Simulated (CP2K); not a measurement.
# GeSiNH5ClF (SMILES F[SiH](Cl)[NH][GeH3]) at AM1

Aim: the energy change on altering one bond length of GeSiNH5ClF at AM1, from 2 runs. 

Program for the calculation: CP2K 2026.2.

### 1 The structure to begin with

GeSiNH5ClF: 10 atoms, total charge 0, spin state singlet. SMILES: `F[SiH](Cl)[NH][GeH3]`. Geometry: a rough force-field guess. This is one conformer, not always the lowest.

Bond lengths: F1–Si2 1.655 Å, Si2–Cl3 2.104 Å, Si2–N4 1.854 Å, N4–Ge5 1.815 Å, Si2–H6 1.488 Å, N4–H7 1.040 Å, Ge5–H8 1.534 Å, Ge5–H9 1.544 Å, Ge5–H10 1.578 Å. Some angles: F1–Si2–Cl3 109.1°, F1–Si2–N4 107.7°, Cl3–Si2–N4 111.3°, Si2–N4–Ge5 107.3°, F1–Si2–H6 110.7°, Cl3–Si2–H6 109.4°, N4–Si2–H6 108.6°, Si2–N4–H7 104.7°, Ge5–N4–H7 110.6°, N4–Ge5–H8 112.8°.

### 2 Energy and forces at AM1

Input file mol.inp:

```
&GLOBAL
   PROJECT_NAME mol
   RUN_TYPE ENERGY_FORCE
   PRINT_LEVEL MEDIUM
&END GLOBAL

&FORCE_EVAL
   METHOD QUICKSTEP
   &DFT
      # Quickstep
      &QS
         METHOD AM1
         EPS_DEFAULT 1.0E-10
         &SE
            &COULOMB
               CUTOFF [angstrom] 50
               RC_RANGE [angstrom] 0
            &END COULOMB
            &EXCHANGE
               CUTOFF [angstrom] 50
               RC_RANGE [angstrom] 0
            &END EXCHANGE
         &END SE
      &END QS
      # no periodic images
      &POISSON
         PERIODIC NONE
         POISSON_SOLVER ANALYTIC
      &END POISSON
      # self-consistent field
      &SCF
         SCF_GUESS ATOMIC
         EPS_SCF 1.0E-07
         MAX_SCF 150
         &DIAGONALIZATION
            ALGORITHM STANDARD
         &END DIAGONALIZATION
         &MIXING
            METHOD DIRECT_P_MIXING
            ALPHA 0.4
         &END MIXING
      &END SCF
      &PRINT
         &MOMENTS
            PERIODIC F
            REFERENCE COM
            MAX_MOMENT 1
         &END MOMENTS
         &MO ON
            ENERGIES T
            OCCUPATION_NUMBERS T
            NDIGITS 6
            &EACH
               QS_SCF 0
            &END EACH
            ADD_LAST NUMERIC
         &END MO
         &HIRSHFELD OFF
         &END HIRSHFELD
      &END PRINT
   &END DFT
   # atoms, cell and kinds
   &SUBSYS
      &CELL
         ABC 17.6 14.8 15.4
         PERIODIC NONE
      &END CELL
      &COORD
         F      6.890300     7.240050     6.742550
         Si     7.391900     7.127850     8.315650
         Cl     5.989300     6.002250     9.406850
         N      9.058100     6.314850     8.319650
         Ge    10.201700     7.426750     7.453450
         H      7.523000     8.479450     8.924750
         H      9.312000     6.239950     9.324950
         H      9.802300     7.671850     5.993150
         H     11.610700     6.801650     7.537850
         H     10.255900     8.797750     8.232550
      &END COORD
   &END SUBSYS
   # extra output
   &PRINT
      &FORCES ON
      &END FORCES
   &END PRINT
&END FORCE_EVAL
```

Started as:

```bash
OMP_NUM_THREADS=1 cp2k.psmp mol.inp > mol.out
```

Log:

```text
CP2K| version string:                                       CP2K version 2026.2
[...]
 GLOBAL| Method name                                                        CP2K
[...]
 GLOBAL| Run type                                                   ENERGY_FORCE
[...]
                             - Atoms:                                         10
[...]
                             - Spherical basis functions:                     25
[...]
 Number of electrons:                                                         32
[...]
     1 P_Mix/Diag. 0.40E+00    0.0     0.82447533       -42.8527810421 -4.29E+01
[...]
    25 DIIS/Diag.  0.12E-06    0.0     0.00000009       -47.9046396128 -9.95E-14
  *** SCF run converged in    25 steps ***
  Core-core repulsion energy [eV]:                           2116.60732427308449
  Core Hamiltonian energy [eV]:                             -2144.32864816096162
  Two-electron integral energy [eV]:                        -2551.66042624951888
  Electronic energy [eV]:                                   -3420.15886128572129
  Total energy [eV]:                                        -1303.55153701263680
  Atomic reference energy [eV]:                              1298.44363534569334
  Heat of formation [kcal/mol]:                              -117.79102004374695
[...]
 SE_DIPOLE| Moment [Debye]         -2.16735959      -2.02709822      -0.79127086
 SE_DIPOLE| Derivative [a.u.]       0.00000000       0.00000000       0.00000000
 ENERGY| Total FORCE_EVAL ( QS ) energy [hartree]            -47.904639612753932
 FORCES| Atomic forces [hartree/bohr]
 FORCES|   Atom     x               y               z               |f|
 FORCES|      1  9.24012770E-03 -9.41163871E-04  3.55872401E-02   3.67793068E-02
 FORCES|      2  2.26597313E-02 -1.94279306E-02 -3.57107446E-02   4.65420797E-02
 FORCES|      3  6.13813690E-03  3.20303780E-03 -2.08919990E-03   7.23193833E-03
 FORCES|      4 -6.37234992E-02  2.78589802E-02  5.67974070E-02   8.97928314E-02
 FORCES|      5  3.29614180E-02  1.71063329E-02 -4.61130468E-03   3.74211950E-02
 FORCES|      6 -3.07545432E-03 -9.98073253E-03 -3.98929466E-03   1.11797993E-02
 FORCES|      7  1.26633424E-03 -8.67075688E-03 -3.92792152E-02   4.02447807E-02
 FORCES|      8 -4.29695253E-03 -2.02429315E-03 -3.47821443E-03   5.88723530E-03
 FORCES|      9  4.63998889E-04 -1.42953078E-03 -4.00927350E-04   1.55550505E-03
 FORCES|     10 -1.63384103E-03 -5.69394309E-03 -2.82574637E-03   6.56317507E-03
 FORCES| Sum    -5.55111512E-16 -3.60822483E-16 -1.05471187E-15
 FORCES| Total atomic force                                       1.24529466E-15
[...]
```

Wall time 0.46 s (1 thread of Arm Neoverse N1, shared host); peak memory 0.13 GiB.

### 3 The distorted shape, same level

Input file molecule.inp:

```
&GLOBAL
    PROJECT_NAME molecule
    RUN_TYPE ENERGY_FORCE
    PRINT_LEVEL MEDIUM
&END GLOBAL

&FORCE_EVAL
    METHOD QS
    &DFT
        CHARGE 0
        MULTIPLICITY 1
        # Quickstep
        &QS
            METHOD AM1
            EPS_DEFAULT 1.0E-10
            &SE
                &COULOMB
                    CUTOFF [angstrom] 50
                    RC_RANGE [angstrom] 0
                &END COULOMB
                &EXCHANGE
                    CUTOFF [angstrom] 50
                    RC_RANGE [angstrom] 0
                &END EXCHANGE
            &END SE
        &END QS
        # isolated system
        &POISSON
            PERIODIC NONE
            POISSON_SOLVER ANALYTIC
        &END POISSON
        &SCF
            SCF_GUESS ATOMIC
            EPS_SCF 1.0E-07
            MAX_SCF 150
            &DIAGONALIZATION
                ALGORITHM STANDARD
            &END DIAGONALIZATION
            &MIXING
                METHOD DIRECT_P_MIXING
                ALPHA 0.4
            &END MIXING
        &END SCF
        &PRINT
            &MOMENTS
                PERIODIC F
                REFERENCE COM
                MAX_MOMENT 1
            &END MOMENTS
            &MO ON
                ENERGIES T
                OCCUPATION_NUMBERS T
                NDIGITS 6
                &EACH
                    QS_SCF 0
                &END EACH
                ADD_LAST NUMERIC
            &END MO
            &HIRSHFELD OFF
            &END HIRSHFELD
        &END PRINT
    &END DFT
    # structure
    &SUBSYS
        &CELL
            ABC [angstrom] 17.6 14.8 15.3
            PERIODIC NONE
        &END CELL
        &COORD
            F      6.890300     7.240050     6.619544
            Si     7.391900     7.127850     8.192644
            Cl     5.989300     6.002250     9.283844
            N      9.058100     6.314850     8.196644
            Ge    10.201700     7.426750     7.330444
            H      7.523000     8.479450     8.801744
            H      9.312000     6.239950     9.201944
            H      9.842235     7.647343     6.016156
            H     11.610700     6.801650     7.414844
            H     10.255900     8.797750     8.109544
        &END COORD
    &END SUBSYS
    # extra output
    &PRINT
        &FORCES ON
        &END FORCES
    &END PRINT
&END FORCE_EVAL
```

Started as:

```bash
OMP_NUM_THREADS=1 cp2k.psmp molecule.inp > molecule.out
```

Log:

```text
CP2K| version string:                                       CP2K version 2026.2
[...]
 GLOBAL| Method name                                                        CP2K
[...]
 GLOBAL| Run type                                                   ENERGY_FORCE
[...]
                             - Atoms:                                         10
[...]
                             - Spherical basis functions:                     25
[...]
 Number of electrons:                                                         32
[...]
     1 P_Mix/Diag. 0.40E+00    0.0     0.82458210       -42.8204307958 -4.28E+01
[...]
    34 DIIS/Diag.  0.10E-06    0.0     0.00000010       -47.8966823674 -1.21E-13
  *** SCF run converged in    34 steps ***
  Core-core repulsion energy [eV]:                           2121.36556670546543
  Core Hamiltonian energy [eV]:                             -2143.60068046425977
  Two-electron integral energy [eV]:                        -2562.19979119072650
  Electronic energy [eV]:                                   -3424.70057605962256
  Total energy [eV]:                                        -1303.33500935415736
  Atomic reference energy [eV]:                              1298.44363534569334
  Heat of formation [kcal/mol]:                              -112.79777322284356
[...]
 SE_DIPOLE| Moment [Debye]         -2.15091164      -2.00546092      -0.83990289
 SE_DIPOLE| Derivative [a.u.]       0.00000000       0.00000000       0.00000000
 ENERGY| Total FORCE_EVAL ( QS ) energy [hartree]            -47.896682367373657
 FORCES| Atomic forces [hartree/bohr]
 FORCES|   Atom     x               y               z               |f|
 FORCES|      1  9.31770482E-03 -9.36109534E-04  3.56517647E-02   3.68611483E-02
 FORCES|      2  2.23683177E-02 -1.98827057E-02 -3.55125295E-02   4.64413972E-02
 FORCES|      3  6.12115491E-03  3.23126783E-03 -2.08884521E-03   7.23000025E-03
 FORCES|      4 -6.39766933E-02  2.85541723E-02  5.73771075E-02   9.05565597E-02
 FORCES|      5  4.69012994E-02  9.25336849E-03  4.12415333E-02   6.31365249E-02
 FORCES|      6 -3.00584766E-03 -1.00028461E-02 -4.02278261E-03   1.11926239E-02
 FORCES|      7  1.10535798E-03 -8.89185956E-03 -3.93447444E-02   4.03521486E-02
 FORCES|      8 -1.73519582E-02  5.83623833E-03 -5.03369952E-02   5.35627222E-02
 FORCES|      9  3.24463708E-04 -1.40906643E-03 -2.56016992E-04   1.46843100E-03
 FORCES|     10 -1.80379936E-03 -5.75245968E-03 -2.70849150E-03   6.60911573E-03
 FORCES| Sum     1.41553436E-15 -3.33066907E-16 -5.55111512E-17
 FORCES| Total atomic force                                       1.45525000E-15
[...]
```

It took 0.46 s on 1 thread of Arm Neoverse N1, shared host; peak memory 0.13 GiB.

### 4 What came out

Level: AM1.

```
                                                          quantity            value
                                         first shape: total energy     -47.90464 Eh
                                        first shape: dipole moment           3.07 D
                                          first shape: HOMO energy        -10.27 eV
            first shape: heat of formation at this unrelaxed shape  -117.8 kcal/mol
                             first shape: largest force on an atom       4.617 eV/Å
                                     distorted shape: total energy     -47.89668 Eh
                                    distorted shape: dipole moment           3.06 D
                                      distorted shape: HOMO energy        -10.30 eV
        distorted shape: heat of formation at this unrelaxed shape  -112.8 kcal/mol
                         distorted shape: largest force on an atom       4.657 eV/Å
energy change with the Ge5–H8 bond shortened from 1.534 to 1.380 Å         0.217 eV
```

**Reading.** With the Ge5–H8 bond shortened from 1.534 to 1.380 Å the energy rises by 0.22 eV (20.9 kJ/mol). The first shape isn't relaxed at this level, so the change isn't measured from a minimum. The largest force (first shape) is 4.62 eV/Å: the shape isn't a stationary point for this species at this level.
